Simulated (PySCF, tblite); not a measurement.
**C6H8NPSe: geometry, infrared bands and NMR shifts**

Wanted: the infrared bands and NMR shifts of C6H8NPSe (`C[P@@H](=[Se])c1cccnc1`), by calculation.

The runs use tblite 0.8.0 and PySCF 2.14.0, with density-fitted response routines of our own; the level of theory stands in each step. All values are computed, except where a source is named. Atoms count from 0, in the outputs and in this text.

### Step 1. The molecule as given

17 atoms, charge 0, multiplicity 1; geometry from: force field or distance geometry start.

Bonds of the start (Å): C0–P1 1.78, P1–Se2 2.12, P1–C3 1.78, C3–C4 1.39, C4–C5 1.37, C5–C6 1.37, C6–N7 1.34, N7–C8 1.36, C8–C3 1.41, C0–H9 1.13, C0–H10 1.14, C0–H11 1.11, P1–H12 1.38, C4–H13 1.07, C5–H14 1.09, C6–H15 1.07, C8–H16 1.09.

### Step 2. Optimising the geometry with GFN2-xTB

Job settings and geometry (Å):

```
{"job": {"kind": "relax", "xc": "GFN2-xTB", "basis": "xTB"}, "charge": 0, "multiplicity": 1}
C     -2.640500    -0.785700     0.454000
P     -1.462700     0.010400    -0.621000
Se    -2.171100     1.997800    -0.424800
C      0.219600     0.001300    -0.026300
C      0.907800     1.157700     0.321500
C      2.198300     1.145400     0.768900
C      2.884200    -0.034400     0.919400
N      2.229600    -1.165400     0.608200
C      0.953300    -1.187200     0.152400
H     -2.711200    -0.344500     1.486600
H     -3.672900    -0.577500     0.018300
H     -2.578200    -1.891800     0.521000
H     -1.556000    -0.365900    -1.944800
H      0.382500     2.080500     0.193000
H      2.660700     2.103200     1.008200
H      3.888700    -0.008300     1.294500
H      0.460900    -2.123600    -0.089700
```

The run is started by

```sh
> OMP_NUM_THREADS=1 python probes_run.py task.json out
```

One launch serves the whole session: the jobs run in the order shown.

The log of the run:

```text
step      E/eV     max force
  0    -694.45156    2.906
  1    -694.77918    1.487
  2    -694.91837    1.194
  3    -695.01728    1.022
  4    -695.09874    0.712
  5    -695.13281    0.571
  6    -695.16113    0.427
  7    -695.18141    0.408
  8    -695.19777    0.348
  9    -695.20841    0.308
 10    -695.21852    0.296
 11    -695.23476    0.376
 12    -695.25252    0.432
 13    -695.26542    0.336
 14    -695.27476    0.209
 15    -695.28251    0.263
 16    -695.28903    0.233
 17    -695.29541    0.198
 18    -695.30041    0.171
 19    -695.30465    0.196
 20    -695.30926    0.233
 21    -695.31494    0.222
 22    -695.32061    0.191
 23    -695.32457    0.125
 24    -695.32677    0.096
 25    -695.32817    0.094
 26    -695.32939    0.080
 27    -695.33051    0.081
 28    -695.33150    0.069
 29    -695.33244    0.081
 30    -695.33343    0.082
 31    -695.33441    0.075
 32    -695.33525    0.068
 33    -695.33591    0.048
 34    -695.33643    0.059
 35    -695.33690    0.062
 36    -695.33732    0.059
 37    -695.33764    0.043
 38    -695.33786    0.038
 39    -695.33804    0.046
 40    -695.33822    0.048
 41    -695.33840    0.038
 42    -695.33855    0.032
 43    -695.33871    0.046
 44    -695.33896    0.073
 45    -695.33933    0.091
 46    -695.33975    0.081
 47    -695.34008    0.044
 48    -695.34033    0.042
 49    -695.34062    0.062
 50    -695.34105    0.081
 51    -695.34154    0.077
 52    -695.34192    0.045
 53    -695.34217    0.036
 54    -695.34238    0.046
 55    -695.34261    0.048
 56    -695.34283    0.032
 57    -695.34298    0.032
 58    -695.34309    0.029
 59    -695.34320    0.031
 60    -695.34335    0.030
 61    -695.34351    0.035
 62    -695.34368    0.037
 63    -695.34385    0.029
 64    -695.34399    0.031
 65    -695.34412    0.026
 66    -695.34423    0.025
 67    -695.34432    0.026
 68    -695.34440    0.024
 69    -695.34448    0.022
 70    -695.34457    0.024
 71    -695.34465    0.020
 72    -695.34471    0.019
 73    -695.34477    0.018
 74    -695.34484    0.020
 75    -695.34493    0.021
 76    -695.34503    0.022
 77    -695.34511    0.018
 78    -695.34516    0.019
 79    -695.34522    0.019
 80    -695.34531    0.026
 81    -695.34545    0.033
 82    -695.34561    0.032
 83    -695.34578    0.031
 84    -695.34595    0.037
 85    -695.34620    0.056
 86    -695.34655    0.061
 87    -695.34697    0.045
 88    -695.34726    0.034
 89    -695.34743    0.029
 90    -695.34755    0.037
 91    -695.34770    0.032
 92    -695.34785    0.033
 93    -695.34797    0.030
 94    -695.34808    0.026
 95    -695.34820    0.025
 96    -695.34831    0.029
 97    -695.34840    0.029
 98    -695.34848    0.021
 99    -695.34854    0.020
100    -695.34859    0.020
101    -695.34862    0.015
102    -695.34864    0.008
```

Hardware: 1 thread of Arm Neoverse V1, shared host.

Relaxation path: (not every step is listed)

| step | energy from step 0 (eV) | largest force (eV/Å) |
| --- | --- | --- |
| 0 | 0.0000 | 2.9057 |
| 1 | -0.3276 | 1.4873 |
| 2 | -0.4668 | 1.1941 |
| 3 | -0.5657 | 1.0220 |
| 4 | -0.6472 | 0.7117 |
| 5 | -0.6812 | 0.5712 |
| 6 | -0.7096 | 0.4268 |
| 7 | -0.7299 | 0.4079 |
| 8 | -0.7462 | 0.3482 |
| 16 | -0.8375 | 0.2329 |
| 24 | -0.8752 | 0.0957 |
| 32 | -0.8837 | 0.0676 |
| 40 | -0.8867 | 0.0485 |
| 48 | -0.8888 | 0.0420 |
| 56 | -0.8913 | 0.0318 |
| 64 | -0.8924 | 0.0307 |
| 72 | -0.8931 | 0.0193 |
| 80 | -0.8938 | 0.0260 |
| 88 | -0.8957 | 0.0338 |
| 96 | -0.8967 | 0.0287 |
| 97 | -0.8968 | 0.0293 |
| 98 | -0.8969 | 0.0206 |
| 99 | -0.8970 | 0.0201 |
| 100 | -0.8970 | 0.0201 |
| 101 | -0.8971 | 0.0147 |
| 102 | -0.8971 | 0.0081 |

Close pairs (by a distance rule), those that changed most:

| bond | before (Å) | after (Å) | change (Å) |
| --- | --- | --- | --- |
| C0–P1 | 1.782 | 1.832 | +0.050 |
| C0–H10 | 1.140 | 1.090 | -0.050 |
| P1–Se2 | 2.119 | 2.077 | -0.042 |
| N7–C8 | 1.355 | 1.317 | -0.039 |
| C0–H9 | 1.125 | 1.091 | -0.034 |
| P1–C3 | 1.784 | 1.818 | +0.034 |
| C0–H11 | 1.110 | 1.088 | -0.022 |
| P1–H12 | 1.379 | 1.400 | +0.021 |

The final coordinates are the input of the step that follows.

### Step 3. Infrared spectrum with GFN2-xTB

Job settings and geometry (Å):

```
{"job": {"kind": "ir", "xc": "GFN2-xTB", "basis": "xTB"}, "charge": 0, "multiplicity": 1}
C     -2.529960    -0.761796     0.560176
P     -1.530509     0.208840    -0.630102
Se    -2.244984     2.116874    -1.034154
C      0.180821     0.105089    -0.023909
C      0.831813     1.244828     0.429599
C      2.132541     1.127455     0.889650
C      2.723027    -0.128195     0.866868
N      2.109737    -1.214639     0.425171
C      0.872391    -1.104074    -0.011170
H     -2.596612    -0.192794     1.488427
H     -3.533012    -0.876197     0.149468
H     -2.087991    -1.737316     0.752495
H     -1.476085    -0.667168    -1.720717
H      0.318612     2.197955     0.407231
H      2.674712     1.987327     1.250379
H      3.737548    -0.277679     1.211340
H      0.410952    -2.016479    -0.371199
```

The log of the run:

```text
mode    cm-1     km/mol
  1      35.3      5.98
  2      82.1      3.95
  3     111.0      1.85
  4     150.5      0.08
  5     170.0      0.28
  6     222.4      2.87
  7     237.6      1.95
  8     352.6      3.14
  9     383.2      6.87
 10     423.6      1.00
 11     511.6     14.75
 12     595.3      8.82
 13     681.0     11.24
 14     702.0      3.58
 15     722.5     14.64
 16     746.5     94.03
 17     770.4     28.94
 18     812.4     32.32
 19     861.0    342.27
 20     898.9      0.53
 21     919.8      0.30
 22     927.6      1.02
 23     934.3    134.48
 24     995.2      6.57
 25    1088.9      4.51
 26    1124.7     24.86
 27    1134.6      1.80
 28    1190.8      4.12
 29    1252.6      3.06
 30    1281.2      5.27
 31    1304.0     13.06
 32    1386.4     11.00
 33    1405.8      5.37
 34    1421.7      3.31
 35    1427.5      0.57
 36    1559.6     85.17
 37    1560.6     10.12
 38    2199.6    216.83
 39    2987.1      2.90
 40    2994.1      2.55
 41    3008.7      7.67
 42    3032.7     17.64
 43    3047.8      3.56
 44    3066.8     18.94
 45    3099.8     21.55
```

Hardware: 1 thread of Arm Neoverse V1, shared host.

The strongest bands and the atoms that carry them (share of the mass-weighted mode):

| cm⁻¹ | km/mol | atoms |
| --- | --- | --- |
| 746 | 94.0 | P1 33 %, C0 32 %, H9 13 % |
| 770 | 28.9 | H14 19 %, H13 14 %, H12 13 %, H15 12 % |
| 812 | 32.3 | H12 48 %, H10 14 %, H11 10 % |
| 861 | 342.3 | H12 30 %, H10 20 %, H11 20 %, P1 12 % |
| 934 | 134.5 | H12 44 %, H9 20 %, C0 13 %, H11 10 % |
| 1125 | 24.9 | H13 34 %, C3 30 %, C8 11 % |
| 1560 | 85.2 | C6 24 %, C8 22 %, C5 22 %, C3 15 % |
| 2200 | 216.8 | H12 97 % |

### Step 4. Shielding tensors: PBE0/pcSseg-1

Same as in step 3 but for these lines:

```diff
@@ -1,2 +1,2 @@
-{"job": {"kind": "ir", "xc": "GFN2-xTB", "basis": "xTB"}, "charge": 0, "multiplicity": 1}
+{"job": {"kind": "nmr", "xc": "PBE0", "basis": "pcSseg-1"}, "charge": 0, "multiplicity": 1}
 C     -2.529960    -0.761796     0.560176
```

Method: GIAO PBE0/pcSseg-1 NMR shielding, non-relativistic, gas phase.

The log of the run:

```text
coarse grid: 69720 points
cycle   1  E = -3030.0073649496  dE =  5.970e-01  |g| = 7.413e-01  |ddm| = 4.265e+00
cycle   2  E = -3029.9783543751  dE =  2.901e-02  |g| = 5.963e-01  |ddm| = 1.727e+00
cycle   3  E = -3030.0449435134  dE = -6.659e-02  |g| = 3.089e-01  |ddm| = 1.376e+00
cycle   4  E = -3030.0689375264  dE = -2.399e-02  |g| = 7.072e-02  |ddm| = 4.738e-01
cycle   5  E = -3030.0699574163  dE = -1.020e-03  |g| = 2.662e-02  |ddm| = 9.292e-02
cycle   6  E = -3030.0701301829  dE = -1.728e-04  |g| = 5.049e-03  |ddm| = 2.827e-02
cycle   7  E = -3030.0701354321  dE = -5.249e-06  |g| = 2.009e-03  |ddm| = 8.071e-03
final grid: 146216 points
cycle   8  E = -3030.0701167394  dE =  1.930e-06  |g| = 3.384e-03  |ddm| = 8.051e-03
cycle   9  E = -3030.0701097986  dE =  6.941e-06  |g| = 6.071e-03  |ddm| = 1.212e-02
cycle  10  E = -3030.0701199087  dE = -1.011e-05  |g| = 4.945e-04  |ddm| = 7.636e-03
cycle  11  E = -3030.0701199696  dE = -6.094e-08  |g| = 7.085e-05  |ddm| = 5.372e-04
cycle  12  E = -3030.0701199705  dE = -8.504e-10  |g| = 1.413e-05  |ddm| = 7.910e-05
converged SCF energy = -3030.0701199705

GIAO shielding tensors (ppm)
atom      isotropic    diamagn.    paramagn.     s11        s22        s33       span
  0 C      158.920     254.874     -95.954    137.951    151.347    187.461     49.510
  1 P      325.151     965.193    -640.042    217.099    273.610    484.743    267.644
  2 Se    2302.356    3001.096    -698.740   2161.094   2268.092   2477.882    316.787
  3 C       54.170     272.689    -218.518    -41.540     30.739    173.312    214.851
  4 C       38.589     250.422    -211.833    -79.092      3.998    190.860    269.951
  5 C       57.508     258.278    -200.770    -55.952     50.853    177.623    233.575
  6 C       28.874     251.537    -222.663    -80.013     19.537    147.099    227.112
  7 N      -89.019     330.708    -419.727   -407.594   -167.231    307.767    715.361
  8 C       31.622     250.798    -219.176    -71.265     24.840    141.290    212.554
  9 H       29.992      30.278      -0.286     26.986     28.563     34.428      7.442
 10 H       29.632      27.663       1.970     25.048     27.910     35.939     10.892
 11 H       29.772      31.548      -1.776     24.060     28.176     37.080     13.020
 12 H       23.815      28.859      -5.044     18.477     21.073     31.894     13.418
 13 H       22.717      32.773     -10.056     16.827     20.010     31.316     14.489
 14 H       24.008      30.550      -6.542     20.807     23.145     28.072      7.265
 15 H       22.653      28.316      -5.663     18.456     22.951     26.552      8.096
 16 H       22.703      32.367      -9.664     17.822     21.053     29.234     11.412
```

It took 68 s on 1 thread of Arm Neoverse V1, shared host; peak memory 1.1 GiB.

Shifts follow as δ = σ(reference) − σ, with reference shieldings (ppm) from runs at the same level and on the same kind of geometry: 1H TMS 31.72, 13C TMS 186.9, 15N NH3 267.7, 31P H3PO4 318.4, 77Se Me2Se 1758. The references are single molecules in the gas phase, so shifts against H2O, NH3, PH3, H3PO4 or CFCl3 are not on the usual liquid scales and can be off by tens of ppm. Atoms listed in one row are averaged.

| atoms | environment | σ (ppm) | δ (ppm) |
| --- | --- | --- | --- |
| C6 | aromatic CH next to a ring nitrogen | 28.9 | 158.1 |
| C8 | aromatic CH next to a ring nitrogen | 31.6 | 155.3 |
| C4 | aromatic CH | 38.6 | 148.3 |
| C3 | substituted aromatic carbon | 54.2 | 132.8 |
| C5 | aromatic CH | 57.5 | 129.4 |
| C0 | methyl carbon bonded to P | 158.9 | 28.0 |
| H15 | hydrogen on an aromatic CH next to a ring nitrogen | 22.65 | 9.06 |
| H16 | hydrogen on an aromatic CH next to a ring nitrogen | 22.70 | 9.01 |
| H13 | hydrogen on an aromatic CH | 22.72 | 9.00 |
| H12 | hydrogen on a phosphorus bonded to 2 C, Se | 23.81 | 7.90 |
| H14 | hydrogen on an aromatic CH | 24.01 | 7.71 |
| H9, H10, H11 | hydrogen on a methyl carbon bonded to P | 29.80 | 1.92 |
| P1 | phosphorus bonded to 2 C, Se, H | 325.2 | -6.8 |
| Se2 | selenium bonded to P | 2302 | -544 |
| N7 | pyridine-type ring nitrogen | -89.0 | 356.7 |

Charges from the same density, by scheme (e):

| atoms | Mulliken | IAO | Hirshfeld | ESP fit |
| --- | --- | --- | --- | --- |
| C0 | -0.45 | -0.65 | -0.15 | -0.19 |
| P1 | 0.54 | 0.90 | 0.30 | -0.06 |
| Se2 | -0.45 | -0.55 | -0.29 | -0.28 |
| C3 | -0.57 | -0.28 | -0.06 | -0.31 |
| C4 | 0.10 | -0.10 | -0.02 | 0.36 |
| C5 | -0.16 | -0.18 | -0.04 | -0.64 |
| C6 | 0.16 | 0.00 | 0.03 | 0.53 |
| N7 | -0.41 | -0.27 | -0.16 | -0.72 |
| C8 | 0.25 | 0.00 | 0.02 | 0.50 |

Mayer bond orders: C0–P1 0.96, P1–Se2 1.57, P1–C3 0.84, C3–C4 1.42, C4–C5 1.43, C5–C6 1.39, C6–N7 1.46, N7–C8 1.50, C8–C3 1.35.

Ring of atoms C3, C4, C5, C6, N7, C8: NICS(0) -7.3, NICS(1) -11.4, NICS(1)zz -27.9 ppm (means of both faces).

Orbitals, density, ELF and potential are computed afterwards from the orbital file.

Frontier orbitals at PBE0/pcSseg-1, with the share of their density that lies nearest to each atom:

| orbital | energy (eV) | lies on |
| --- | --- | --- |
| HOMO | -6.31 | Se2 82 % |
| LUMO | -1.45 | C3, C6 about 22 % each; C4 11 %; C8 7 % |

ELF in a plane through or near 7 of the atoms.

Ten even steps from ' ' (0.00) to '@' (1.00):
```
                                                        
                                                        
                                                        
                  ..                                    
              ::**##**::    ::                          
              ::%%@@%%--  ::++::    ====..              
        ++**....**%%##**==++++..  **@@@@==              
      ##@@@@@@==**##**##**++--    **@@%%====++::        
      %%@@@@@@==::##++==**##++..  ==##****@@@@%%..      
      --%%@@%%::--**..  ++##**==--####==%%@@@@@@--      
            ..####++++==%%##**##==##%%##++@@@@%%..      
          ..++##==..@@::++##------====::                
          ##@@@@##++%%::==++    ==++==..                
        ..%%@@@@%%..::%%@@@@..  ++********--..          
          ::####::  ::@@@@%%..::##%%%%%%%%**--          
                      %%@@--  --%%%%%%%%##++::          
                              ==**####**++--            
                              ..------::..              
                                                        
                                                        
```
The map spans 12.7 Å across and 10.2 Å up, centred on the molecule. Atoms in the plane (x, y in Å): C4 (-1.0, -1.1), C5 (-2.4, -0.8), C6 (-2.7, 0.6), H10 (3.6, 0.3), H13 (-0.7, -2.1), H14 (-3.1, -1.5), H15 (-3.7, 0.9).

On the surface of density 0.002 e/bohr³ the electrostatic potential runs from -1.30 V near N7 to 1.44 V near H16.

### Step 5. Results

| quantity | value |
| --- | --- |
| strongest single infrared mode (GFN2-xTB) | 861 cm⁻¹, 342 km/mol |
| zero-point energy (GFN2-xTB) | 76.9 kcal/mol |
| 13C shifts against TMS (PBE0/pcSseg-1) | 158.1, 155.3, 148.3, 132.8, 129.4, 28.0 ppm |
| 1H shifts against TMS (PBE0/pcSseg-1, means over atoms taken as alike) | 9.06, 9.01, 9.00, 7.90, 7.71, 1.92 ppm |
| 31P shifts against H3PO4 (PBE0/pcSseg-1) | -6.8 ppm |
| 77Se shifts against Me2Se (PBE0/pcSseg-1) | -544 ppm |
| 15N shifts against NH3 (PBE0/pcSseg-1) | 356.7 ppm |
| surface potential, least and greatest | -1.30 V and 1.44 V |

What this shows: The optimisation took 102 steps and gained 0.897 eV; among the close pairs (by a distance rule), C0–P1 changed most, from 1.782 to 1.832 Å. No mode is imaginary among the 45: a minimum at this level. The strongest single mode, at 861 cm⁻¹, is carried by H12, H10, H11, P1. GFN2-xTB is a fitted tight-binding method: band positions and strengths are rough. Its intensities can rank the bands wrongly. At PBE0/pcSseg-1: The widest tensor belongs to N7: span 715 ppm, with a paramagnetic part of -420 ppm. NICS(1)zz of -28 ppm above the planar ring from C3 marks a diatropic (aromatic) ring current. By nearest atom (PBE0/pcSseg-1), the HOMO sits on Se2 82 % and the LUMO on C3, C6 about 22 % each; C4 11 %. Spin-orbit coupling is left out, which matters for shieldings and couplings at and beside the heavy atoms.
